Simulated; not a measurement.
# Ge5CN8: the cell at several levels of theory, part 2 of 2

The system is Ge5CN8 built on the beta-nitride host prototype, a generated structure that needn't be the ground state.

Plane waves. The steps go on from the part before.

**3. Relaxation with r2SCAN**

The cell of step 2 is the starting point.

Input file input.yaml:

```yaml
crystal:
  lattice:
    - [7.6830587403, 0.0, 0.083976285]
    - [0.0, 3.0572836872, 0.0]
    - [-3.7688037689, 0.0, 6.8504866875]
  atoms:
    - { symbol: Ge, position: [0.5838374475, 0.5, 0.8312970061] }
    - { symbol: Ge, position: [0.8274698262, 0.0, 0.2270919478] }
    - { symbol: Ge, position: [0.7466058691, 0.0, 0.5832227376] }
    - { symbol: Ge, position: [0.2544846088, 0.5, 0.4016360634] }
    - { symbol: Ge, position: [0.1710186755, 0.5, 0.7973515521] }
    - { symbol: C, position: [0.4311051692, 0.0, 0.1989593271] }
    - { symbol: "N", position: [0.3199872786, 0.5, 0.6646689839] }
    - { symbol: "N", position: [0.6370818215, 0.0, 0.3128618964] }
    - { symbol: "N", position: [0.6489031328, 0.5, 0.6308189004] }
    - { symbol: "N", position: [0.6969541566, 0.0, 0.9638744978] }
    - { symbol: "N", position: [0.016876291, 0.0, 0.7262976197] }
    - { symbol: "N", position: [0.9780828269, 0.5, 0.309925926] }
    - { symbol: "N", position: [0.3106937633, 0.0, 0.2938244141] }
    - { symbol: "N", position: [0.3768991331, 0.5, 0.0581691276] }
kpoints:
  mp_grid: { grid: [4, 8, 4] }
hamiltonian:
  xc: r2scan
scf:
  occupations: { method: fermi_dirac, width: 0.02 }
relax:
  f_tol: 0.005
  cell: {}
```

What it wrote:

```text
Engine: dft, x86_64-unknown-linux-gnu
Pseudopotentials: kind: paw
Pseudopotential: Ge, paw, valence charge 14, recommended cutoff 500 eV (meta_gga), Ge.paw
Pseudopotential: C, paw, valence charge 4, recommended cutoff 500 eV (meta_gga), C.paw
Pseudopotential: N, paw, valence charge 5, recommended cutoff 500 eV (meta_gga), N.paw
Functional definition: r2SCAN
  parameter k0 = 0.174
  parameter k1 = 0.065
  parameter a1 = 4.9479
  exchange = r2scan_x(k0 = k0, k1 = k1, a1 = a1)
  correlation = r2scan_c
Crystal: 14 atoms, lattice volume = 161.881 Å³
Basis set: ecut = 500 eV, 4135 PW (Γ), exchange–correlation on 240×96×240 points (64 copies of the dense FFT grid, shifted against one another)
Bands: 71, of which v1, the nominal top of the filled ones, is band 57 counted from 1 (56 counted from 0)
Symmetry: 2 space group operations
Space group: Pm (ITA 6), of the structure as read, at distance tolerance 5.5e-5 Å
k-points: 50 of 128 (time reversal used)
Non-local potential: Ge, projectors of the file, l = 0: 2, l = 1: 2, l = 2: 3, l = 3: 1
Non-local potential: C, projectors of the file, l = 0: 2, l = 1: 2, l = 2: 1
Non-local potential: N, projectors of the file, l = 0: 2, l = 1: 2, l = 2: 1
PAW form: soft (Blöchl's): semilocal exchange-correlation on the pseudo side does not see the compensation charge
PAW frozen core: Ge, regenerated for the run's functional (the file was generated under x = pbe(κ = 0.804, μ = 0.2195149727645171), c = pbe(β = 0.06672455060314922))
PAW frozen core: C, regenerated for the run's functional (the file was generated under x = pbe(κ = 0.804, μ = 0.2195149727645171), c = pbe(β = 0.06672455060314922))
PAW frozen core: N, regenerated for the run's functional (the file was generated under x = pbe(κ = 0.804, μ = 0.2195149727645171), c = pbe(β = 0.06672455060314922))
PAW one-centre angular grid: Ge, 590 points (default); XC on 160 Gauss nodes
PAW one-centre angular grid: C, 302 points (default); XC on 239 of its mesh's 2573 points in the sphere
PAW one-centre angular grid: N, 302 points (default); XC on 160 Gauss nodes
Initial density: superposition of atomic densities (neutral atoms: chi_scale 0, normalization atom), corrected by the library's trained network
Initial wavefunctions: pseudopotential atomic-orbital guess
Functional: x = r2scan, c = r2scan; τ floored in thin density (d = 2e-4 eV/Å³)
SCF iter   1: F=—  HF=-24842.489062 eV  |F-HF|=—  |Δ(HF+E_count)|=         —  Δρ=1.15e-2  dr2=1.44e-1  dr2_τ=1.04e0  ethr=1.77e-3  ⟨swp⟩=6.0  Hψ=13411  notcnv=0  defer=99
preconditioner: auto → Resta (q_TF=auto, 2.573 Å⁻¹)  ε∞=3.1  [insulator: Δε(μ)=1.542 eV  Ē_g=21.617 eV  σ=0.020 eV  W_gap=1.00  n_scr=44 (ndim 8)  ℏωp=31.2 eV  f_vac=0.064  D(μ)=0.00/eV (n_scr^D=0)  ε∞_Penn≈3.1]
SCF iter   2: F=—  HF=-24842.673252 eV  |F-HF|=—  |Δ(HF+E_count)|=   1.84e-1  Δρ=5.52e-3  dr2=2.90e-2  dr2_τ=1.74e-3  ethr=1.27e-4  ⟨swp⟩=3.0  Hψ=7583  notcnv=0  defer=350
SCF iter   3: F=—  HF=-24842.671766 eV  |F-HF|=—  |Δ(HF+E_count)|=   1.49e-3  Δρ=2.48e-3  dr2=4.12e-3  dr2_τ=2.16e-4  ethr=2.55e-5  ⟨swp⟩=3.0  Hψ=6192  notcnv=0  defer=100
automatic band count: iteration 3 solves 66 bands in place of 71: the levels show a gap, and the empty bands left out lie too high to hold charge; the band table lists the bands solved (type scf.n_extra_bands for more)
SCF iter   4: F=—  HF=-24842.671881 eV  |F-HF|=—  |Δ(HF+E_count)|=   1.14e-4  Δρ=4.70e-4  dr2=3.21e-4  dr2_τ=7.85e-5  ethr=3.62e-6  ⟨swp⟩=2.2  Hψ=6069  notcnv=0  defer=100
SCF iter   5: F=—  HF=-24842.671720 eV  |F-HF|=—  |Δ(HF+E_count)|=   1.60e-4  Δρ=1.45e-4  dr2=2.14e-5  dr2_τ=1.90e-6  ethr=2.81e-7  ⟨swp⟩=2.6  Hψ=5592  notcnv=0  defer=100
SCF iter   6: F=—  HF=-24842.671883 eV  |F-HF|=—  |Δ(HF+E_count)|=   1.62e-4  Δρ=7.80e-5  dr2=1.12e-5  dr2_τ=1.48e-6  ethr=1.88e-8  ⟨swp⟩=2.0  Hψ=4900  notcnv=0  defer=100
SCF iter   7: F=—  HF=-24842.671881 eV  |F-HF|=—  |Δ(HF+E_count)|=   1.47e-6  Δρ=1.64e-5  dr2=3.65e-7  dr2_τ=3.23e-8  ethr=9.82e-9  ⟨swp⟩=2.0  Hψ=4462  notcnv=0  defer=100
SCF iter   8: F=-24842.671881 eV  HF=-24842.671882 eV  |F-HF|=3.83e-8  |Δ(HF+E_count)|=   2.31e-7  Δρ=7.14e-6  dr2=8.55e-8  dr2_τ=1.18e-8  ethr=8.77e-11  ⟨swp⟩=5.0  Hψ=11606  notcnv=0
SCF 1 converged in 8 iterations: F = -24842.671881 eV  dr2 = 8.55e-8
relax step   1: F+E_penalty+E_count = -24842.67188148 eV  Δ(F+E_penalty+E_count) = +0.000e0 eV  max|allowed force component| = 2.563e-1 eV/Å  Δτ_max = 0.0000 Å  P = -6.324 GPa  Ω = 161.881 Å³  (8 SCF iters, dr2 threshold 1.00e-7 eV, accepted)
[... from here on, the SCF cycles and remarks between the steps are left out ...]
relax step   2: F+E_penalty+E_count = -24842.76250265 eV  Δ(F+E_penalty+E_count) = -9.062e-2 eV  max|allowed force component| = 1.707e-1 eV/Å  Δτ_max = 0.0075 Å  P = -2.435 GPa  Ω = 158.713 Å³  energy of the carried Pulay correction = +1.549e-3 eV  (6 SCF iters, dr2 threshold 1.40e-6 eV, accepted)
relax step   3: F+E_penalty+E_count = -24842.78290562 eV  Δ(F+E_penalty+E_count) = -2.040e-2 eV  max|allowed force component| = 1.866e-1 eV/Å  Δτ_max = 0.0145 Å  P = +0.175 GPa  Ω = 156.890 Å³  energy of the carried Pulay correction = +2.454e-3 eV  (6 SCF iters, dr2 threshold 1.40e-6 eV, accepted)
relax step   4: F+E_penalty+E_count = -24842.77509137 eV  Δ(F+E_penalty+E_count) = +7.814e-3 eV  max|allowed force component| = 2.976e-1 eV/Å  Δτ_max = 0.1134 Å  P = +0.016 GPa  Ω = 157.893 Å³  energy of the carried Pulay correction = +1.955e-3 eV  (7 SCF iters, dr2 threshold 1.40e-6 eV, rejected (line search))
relax step   5: F+E_penalty+E_count = -24842.79060805 eV  Δ(F+E_penalty+E_count) = -7.702e-3 eV  max|allowed force component| = 1.609e-1 eV/Å  Δτ_max = 0.0567 Å  P = +0.151 GPa  Ω = 157.548 Å³  energy of the carried Pulay correction = +2.126e-3 eV  (11 SCF iters, accepted)
relax step   6: F+E_penalty+E_count = -24842.79333045 eV  Δ(F+E_penalty+E_count) = -2.722e-3 eV  max|allowed force component| = 6.778e-2 eV/Å  Δτ_max = 0.0227 Å  P = -0.059 GPa  Ω = 157.789 Å³  energy of the carried Pulay correction = +2.006e-3 eV  (6 SCF iters, dr2 threshold 1.40e-6 eV, accepted)
relax step   7: F+E_penalty+E_count = -24842.79384248 eV  Δ(F+E_penalty+E_count) = -5.120e-4 eV  max|allowed force component| = 3.288e-2 eV/Å  Δτ_max = 0.0070 Å  P = +0.018 GPa  Ω = 157.683 Å³  energy of the carried Pulay correction = +2.059e-3 eV  (6 SCF iters, dr2 threshold 2.87e-7 eV, accepted)
relax step   8: F+E_penalty+E_count = -24842.79385865 eV  Δ(F+E_penalty+E_count) = -1.617e-5 eV  max|allowed force component| = 2.399e-2 eV/Å  Δτ_max = 0.0040 Å  P = +0.009 GPa  Ω = 157.724 Å³  energy of the carried Pulay correction = +2.039e-3 eV  (6 SCF iters, dr2 threshold 6.76e-8 eV, accepted)
relax step   9: F+E_penalty+E_count = -24842.79392607 eV  Δ(F+E_penalty+E_count) = -6.742e-5 eV  max|allowed force component| = 8.389e-3 eV/Å  Δτ_max = 0.0026 Å  P = -0.007 GPa  Ω = 157.728 Å³  energy of the carried Pulay correction = +2.037e-3 eV  (6 SCF iters, dr2 threshold 3.60e-8 eV, accepted)
relax step  10: F+E_penalty+E_count = -24842.79393907 eV  Δ(F+E_penalty+E_count) = -1.300e-5 eV  max|allowed force component| = 2.186e-3 eV/Å  Δτ_max = 0.0006 Å  P = +0.001 GPa  Ω = 157.715 Å³  energy of the carried Pulay correction = +2.043e-3 eV  (5 SCF iters, dr2 threshold 4.40e-9 eV, accepted)
relax step  11: F+E_penalty+E_count = -24842.79192227 eV  Δ(F+E_penalty+E_count) = +2.017e-3 eV  max|allowed force component| = 2.093e-3 eV/Å  Δτ_max = 0.0000 Å  P = +0.000 GPa  Ω = 157.715 Å³  stress off target by 1.05e-2 GPa  SCF on the basis re-selected at this cell (its energy is not comparable with the rows above)  (5 SCF iters)
basis re-selected at this cell: Δ(F+E_penalty+E_count) = +2.017e-3 eV, ΔP = -0.001 GPa vs the last step (what re-selecting the basis moved, of the pressure what is left beyond the Pulay correction that the steps carried, after the strain that the cell walked since its last selection, with what the two solves' SCF thresholds leave and, on support functions, any second-order correction that the steps lacked; it is no measure of the basis error at this ecutwfc). This SCF's stress stands 1.05e-2 GPa from its target on what of the cell is left free (relax.cell.stress_tol is 5.00e-2 GPa) and its largest allowed force component is 2.09e-3 eV/Å (relax.f_tol is 5.00e-3 eV/Å): within both
SCF converged after 5 iterations
Free energy (F): -24842.791922 eV
Harris-Foulkes:  -24842.791922 eV  (|F-HF|=3.64e-11)
Internal energy: -24842.791922 eV  (E = F + TS)
E sigma→0 (E₀):  -24842.791922 eV
Fermi energy:    9.809084 eV
--- Per-component energies (eV) ---
  E_band       = -720.264640
  E_kinetic    = 1702.406314
  E_local      = -14286.762352  (includes V_loc(G=0)·N_el)
  E_nonlocal   = 2515.318215
  E_hartree    = 6099.213091
  E_xc         = -866.574372
  E_vxc        = -1077.401811  (∫ρ·V_xc dr)
  E_paw        = -11328.013847  (= ΣΔE_a)
  E_vpaw       = -1833.736249  (= ΣTr[D̂ρ^β])
  E_aug_tail   = 0.000270  (compensation charges beyond the density's cutoff)
  E_vtau       = 61.484292  (kinetic-family band-sum trace: ∫τ·v_τ [+ j·A + Jᵃ·Aᵃ] dr)
  E_ewald      = -8672.689122
  E_core_change = -5.690119  (= ΣΔE_core)
  E_smearing   = -0.000000  (= −TS)
  E_closure    = -0.000000  (closes the sum)
  Σ components = -24842.791922   (vs F -24842.791922, Δ=0.00e0)
--- Forces (eV/Å), atoms counted from 1 ---
  atom   1  Ge    -0.00192623     0.00000000    -0.00046715
  atom   2  Ge    -0.00091044     0.00000000    -0.00065761
  atom   3  Ge    -0.00094856    -0.00000000    -0.00089421
  atom   4  Ge     0.00174755    -0.00000000    -0.00068604
  atom   5  Ge     0.00093419    -0.00000000    -0.00049539
  atom   6  C      0.00082774    -0.00000000     0.00193114
  atom   7  N      0.00063630    -0.00000000     0.00134060
  atom   8  N     -0.00009313     0.00000000     0.00091412
  atom   9  N      0.00064398     0.00000000     0.00009817
  atom  10  N      0.00129448    -0.00000000     0.00047611
  atom  11  N      0.00060666     0.00000000     0.00092841
  atom  12  N     -0.00058507    -0.00000000    -0.00094415
  atom  13  N     -0.00152732    -0.00000000     0.00054278
  atom  14  N     -0.00070092     0.00000000    -0.00209360
  max |Σ_I F_I| component: 6.82e-6 eV/Å
--- Stress (GPa, compression-positive) ---
        0.004780       0.000000      -0.000606
        0.000000      -0.010520       0.000000
       -0.000591       0.000000       0.005905
  P = ⅓ Tr σ = 0.0001 GPa (0.001 kbar)
--- Band table (eV; the first three rows and the last of 50) ---
  k-point 0: bands = ["-16.5962", "-16.4603", "-16.4305", "-16.3675", "-16.3616", "-16.3185", "-16.3163", "-16.2776", "-16.1939", "-16.1938", "-16.1905", "-16.1148", "-16.1100", "-16.0893", "-16.0855", "-16.0662", "-16.0187", "-16.0153", "-15.9703", "-15.9260", "-15.8956", "-15.8817", "-15.8465", "-15.7928", "-15.7702", "-11.0694", "-9.2906", "-8.4286", "-8.2504", "-7.7578", "-7.3720", "-6.4062", "-5.5795", "-1.2311", "-0.4542", "0.6343", "1.1397", "1.1824", "2.9999", "3.1844", "3.4458", "4.3664", "4.7476", "4.7499", "5.2302", "5.3695", "5.9561", "6.1099", "6.1742", "6.5255", "7.6040", "7.9412", "8.0665", "8.2141", "8.7227", "8.8003", "8.8980", "10.5510", "12.1272", "13.2004", "13.4199", "13.6148", "13.6314", "15.1095", "15.4181", "15.6079", "16.0964", "16.9728", "17.4428", "17.6594", "18.5779"]
[... 3 lines left out ...]
--- Relaxed structure (10 steps of the walk, 9 accepted, 1 SCFs on fresh bases) ---
  F+E_penalty+E_count = -24842.79192227 eV   max|allowed force component| = 2.093e-3 eV/Å   (the final SCF, on the basis selected at the relaxed cell)
  cell:  # Å, volume = 157.7151 Å³
    - [7.6520066607948785, -6.189055567452925e-18, 0.05610325665264371]
    - [-2.3840228379842528e-18, 3.022707432417204, -7.205738180707124e-18]
    - [-3.7777741210887705, -1.3207115647349633e-17, 6.791007126391958]
  atoms:
    - { symbol: Ge, position: [0.5861404751056766, 0.5000000000000001, 0.8278334105121723] }
    - { symbol: Ge, position: [0.8238260867254916, 1.4657741145733743e-21, 0.2271395604212959] }
    - { symbol: Ge, position: [0.7506826412858926, 3.5800146623647706e-19, 0.5838923092748343] }
    - { symbol: Ge, position: [0.2491679321505704, 0.5000000000000001, 0.3992378761361507] }
    - { symbol: Ge, position: [0.17468445335301416, 0.5000000000000001, 0.7950566445880298] }
    - { symbol: C, position: [0.42837702505831315, -6.895555806472817e-20, 0.19885417623304286] }
    - { symbol: N, position: [0.3222414693452978, 0.5000000000000001, 0.6629271545792139] }
    - { symbol: N, position: [0.6370583239645926, 5.359969633199792e-19, 0.3139394838384685] }
    - { symbol: N, position: [0.6613618095384791, 0.5000000000000001, 0.6385774129246803] }
    - { symbol: N, position: [0.6881840525578666, 3.2684159099163665e-19, 0.9646389239647233] }
    - { symbol: N, position: [0.021240525834311408, -2.9184355014207425e-18, 0.7203783623788755] }
    - { symbol: N, position: [0.9750185764506388, 0.5000000000000001, 0.30698532342073054] }
    - { symbol: N, position: [0.31322086813399763, 3.3732625630761283e-18, 0.3005733504887319] }
    - { symbol: N, position: [0.3687957605958574, 0.5000000000000001, 0.05996601123905083] }
```

It took 34 s on 1 × NVIDIA H100 80GB HBM3 with 2 threads of AMD EPYC 7R13 (Zen 3), shared host; peak host memory 1.3 GiB.

Step by step:

```tsv
step	energy change (meV/atom)	largest force (eV/Å)	pressure (GPa)	volume (Å³/atom)
1	0.0	0.2563	-6.32	11.563
2	-6.5	0.1707	-2.44	11.337
3	-7.9	0.1866	0.17	11.206
4*	-7.4	0.2976	0.02	11.278
5	-8.5	0.1609	0.15	11.253
6	-8.7	0.0678	-0.06	11.271
7	-8.7	0.0329	0.02	11.263
8	-8.7	0.0240	0.01	11.266
9	-8.7	0.0084	-0.01	11.266
10	-8.7	0.0022	0.00	11.265
11	-8.6	0.0021	0.00	11.265
```

A star marks a trial step that the optimiser took back.

Step 11 solves the same cell on a plane-wave basis chosen anew, so the energy can jump there without a move.

The table lists every geometry solved, with passes on a fresh basis, whose energies don't compare exactly with the rows above.

```
                        before    after   change
                a (Å)    7.684    7.652  -0.41 %
                b (Å)    3.057    3.023  -1.13 %
                c (Å)    7.819    7.771  -0.61 %
                β (°)  118.191  118.667  +0.40 %
     volume (Å³/atom)   11.563   11.265  -2.57 %
shortest distance (Å)    1.402    1.407  +0.34 %
          space group       Pm       Pm     same
```

**4. Results**

The summary covers parts 1 to 2.

```
 level  a (Å)  b (Å)  c (Å)    β (°)  volume (Å³/atom)  space group  SCF geometries
   PBE  7.684  3.057  7.819  118.191            11.563           Pm              19
r2SCAN  7.652  3.023  7.771  118.667            11.265           Pm              11
```

In words: The first relaxation changed the volume by +9.8 % from the start. r2SCAN gives the smallest cell and PBE the largest; they differ by 2.6 % in volume, a mean of 0.9 % in length.
